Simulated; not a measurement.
# Zn4S3O: from a guess to a relaxed structure

Where does this trial cell of Zn4S3O go when cell and atoms are let free?

Method: DFT PBE, scalar-relativistic, plane waves, PAW.

## 1. The structure to begin with

The structure is tetragonal, space group I4/mmm (No. 139). The conventional cell has a = 5.174 Å, b = 5.174 Å, c = 10.348 Å, α = 90.00°, β = 90.00°, γ = 90.00°. Zn (site symmetry mmm) has 4 S at 2.59 Å and 2 O at 2.59 Å as nearest neighbours. Zn (site symmetry 4mm) is surrounded by 5 S at 2.59 Å and 1 O at 2.59 Å. Around S (site symmetry -4m2) lie 6 Zn at 2.59 Å. Around S (site symmetry 4/mmm) lie 6 Zn at 2.59 Å. O (site symmetry 4/mmm) has 6 Zn at 2.59 Å as nearest neighbours.

Structure file:

```cif
data_structure
_symmetry_space_group_name_H-M 'P 1'
_symmetry_Int_Tables_number 1
_cell_length_a 6.3370
_cell_length_b 6.3370
_cell_length_c 6.3370
_cell_angle_alpha 131.810
_cell_angle_beta 131.810
_cell_angle_gamma 70.529
_cell_volume 138.52
loop_
_atom_site_label
_atom_site_type_symbol
_atom_site_fract_x
_atom_site_fract_y
_atom_site_fract_z
_atom_site_occupancy
Zn1 Zn 0.50000 0.00000 0.50000 1
Zn2 Zn 0.00000 0.50000 0.50000 1
Zn3 Zn 0.25000 0.25000 0.00000 1
Zn4 Zn 0.75000 0.75000 0.00000 1
S1 S 0.25000 0.75000 0.50000 1
S2 S 0.75000 0.25000 0.50000 1
S3 S 0.50000 0.50000 0.00000 1
O1 O 0.00000 0.00000 0.00000 1
```

The start is an ordering of an alloy on its end members' structure types: elements ordered on the sites of the ZnO type, O/S on O (I4/mmm, No. 139).

## 2. A first look at the guess

Input file input.yaml:

```yaml
crystal:
  lattice:
    - [-2.58707849, 2.58707849, 5.17415698]
    - [2.58707849, -2.58707849, 5.17415698]
    - [2.58707849, 2.58707849, -5.17415698]
  atoms:
    - { symbol: Zn, position: [0.5, 0.0, 0.5] }
    - { symbol: Zn, position: [0.0, 0.5, 0.5] }
    - { symbol: Zn, position: [0.25, 0.25, 0.0] }
    - { symbol: Zn, position: [0.75, 0.75, 0.0] }
    - { symbol: S, position: [0.25, 0.75, 0.5] }
    - { symbol: S, position: [0.75, 0.25, 0.5] }
    - { symbol: S, position: [0.5, 0.5, 0.0] }
    - { symbol: O, position: [0.0, 0.0, 0.0] }
basis:
  ecutwfc: 420
kpoints:
  mp_grid: { grid: [6, 6, 6] }
hamiltonian:
  xc: pbe
scf:
  occupations: { method: gaussian, width: 0.1 }
  lower_state_search: "off"
output:
  forces: true
  stress: true
  eigenvalues: true
```

The run is started by

```
dft run input.yaml --threads 1 --pin off --max-ram 2560MiB --backend cpu --events-out ev --progress --plain --runs-dir out
```

Log, shortened:

```text
Warning: RAYON_NUM_THREADS=1 ignored (pool sized by the plan → 1); use --threads N
[...]
Pseudopotentials: kind: paw
Pseudopotential: Zn, paw, valence charge 12, recommended cutoff 420 eV (normal), Zn.paw
Pseudopotential: S, paw, valence charge 6, recommended cutoff 420 eV (normal), S.paw
Pseudopotential: O, paw, valence charge 6, recommended cutoff 420 eV (normal), O.paw
Functional definition: PBE
[...]
Crystal: 8 atoms, lattice volume = 138.522 Å³
Basis set: ecut = 420 eV, 2705 PW (Γ), exchange–correlation on 90×90×90 points (8 copies of the dense FFT grid, shifted against one another)
Bands: 44, of which v1, the nominal top of the filled ones, is band 36 counted from 1 (35 counted from 0)
Symmetry: 16 space group operations
[...]
Entropy (-TS):   -0.002722 eV (-0.340 meV/atom)
Fermi energy:    6.501856 eV
[...]
--- Forces (eV/Å), atoms counted from 1 ---
  atom   1  Zn     0.00000000     0.00000000     0.00000000
  atom   2  Zn     0.00000000     0.00000000     0.00000000
  atom   3  Zn     0.00000000     0.00000000    -0.73077488
  atom   4  Zn     0.00000000     0.00000000     0.73077488
  atom   5  S      0.00000000    -0.00000000     0.00000000
  atom   6  S     -0.00000000     0.00000000     0.00000000
  atom   7  S      0.00000000     0.00000000     0.00000000
  atom   8  O     -0.00000000     0.00000000     0.00000000
[...]
--- Stress (GPa, compression-positive) ---
       -9.569987       0.000000      -0.000000
        0.000000      -9.569987      -0.000000
       -0.000000      -0.000000      -9.689939
  P = ⅓ Tr σ = -9.6100 GPa (-96.100 kbar)
--- Band table (eV; the first three rows and the last of 30) ---
[...]
```

Wall time 3.1 s (1 thread of AMD EPYC 9R45 (Zen 5), shared host); peak memory 0.51 GiB.

The probe gives pressure -9.6 GPa, largest force 0.73 eV/Å, gap on this mesh none (metal). A guess like this is first relaxed loosely on the coarse mesh.

## 3. Spin check on a coarse mesh

Edit input.yaml of step 2 so:

```diff
@@ -13,3 +13,3 @@
     - { symbol: S, position: [0.5, 0.5, 0.0] }
-    - { symbol: O, position: [0.0, 0.0, 0.0] }
+    - { symbol: O, position: [0.0, 0.0, 0.0], spin: 1.0 }
 basis:
@@ -27 +27,4 @@
   eigenvalues: true
+  populations: true
+magnetization:
+  spin_polarized: true
```

The run is started by

```
dft run input.yaml --threads 1 --pin off --max-ram 2560MiB --backend cpu --events-out ev --progress --plain --runs-dir out
```

Log, shortened:

```text
[...]
SCF converged after 16 iterations
Magnetization: -0.0000 μB (36.0000 up, 36.0000 down)
Absolute magnetization: 0.0000 μB (∫|ρ↑−ρ↓|, with the PAW one-centre terms)
Spin contamination: 0.0000 ħ² per cell (⟨S²⟩ above its minimum at these occupations)
[...]
Free energy (F): -16551.094669 eV
[...]
E sigma→0 (E₀):  -16551.093308 eV
Entropy (-TS):   -0.002722 eV (-0.340 meV/atom)
Fermi energy:    6.501854 eV
[...]
  P = ⅓ Tr σ = -9.6099 GPa (-96.099 kbar)
--- Band table (eV; the first three rows and the last of 60) ---
[...]
--- Löwdin populations: 8 sites ---
  site symbol       q [e]    m [muB]
     0     Zn     10.7533     0.0000
     1     Zn     10.7533     0.0000
     2     Zn     10.7481     0.0000
     3     Zn     10.7481     0.0000
     4      S      7.0466    -0.0000
     5      S      7.0466    -0.0000
     6      S      7.0482    -0.0000
     7      O      7.1159    -0.0000
  spilling = 0.010279 (of n_electrons = 72.000000)
```

It took 12 s on 1 thread of AMD EPYC 9R45 (Zen 5), shared host; peak memory 0.64 GiB.

Site by site:

```
atom  Löwdin electrons
 Zn1             10.75
 Zn2             10.75
 Zn3             10.75
 Zn4             10.75
  S5              7.05
  S6              7.05
  S7              7.05
  O8              7.12
```

The Löwdin counts miss 0.74 of the 72 electrons, which the atomic orbitals do not span, so they are no charges.

The same cell is solved with trial moments on O. The largest site moment that stays is 0.00 μB and the cell's total 0.00 μB. The workflow keeps spin only above 0.25 μB on a site, so the next run goes without spin.

[end of part 1 of 3]
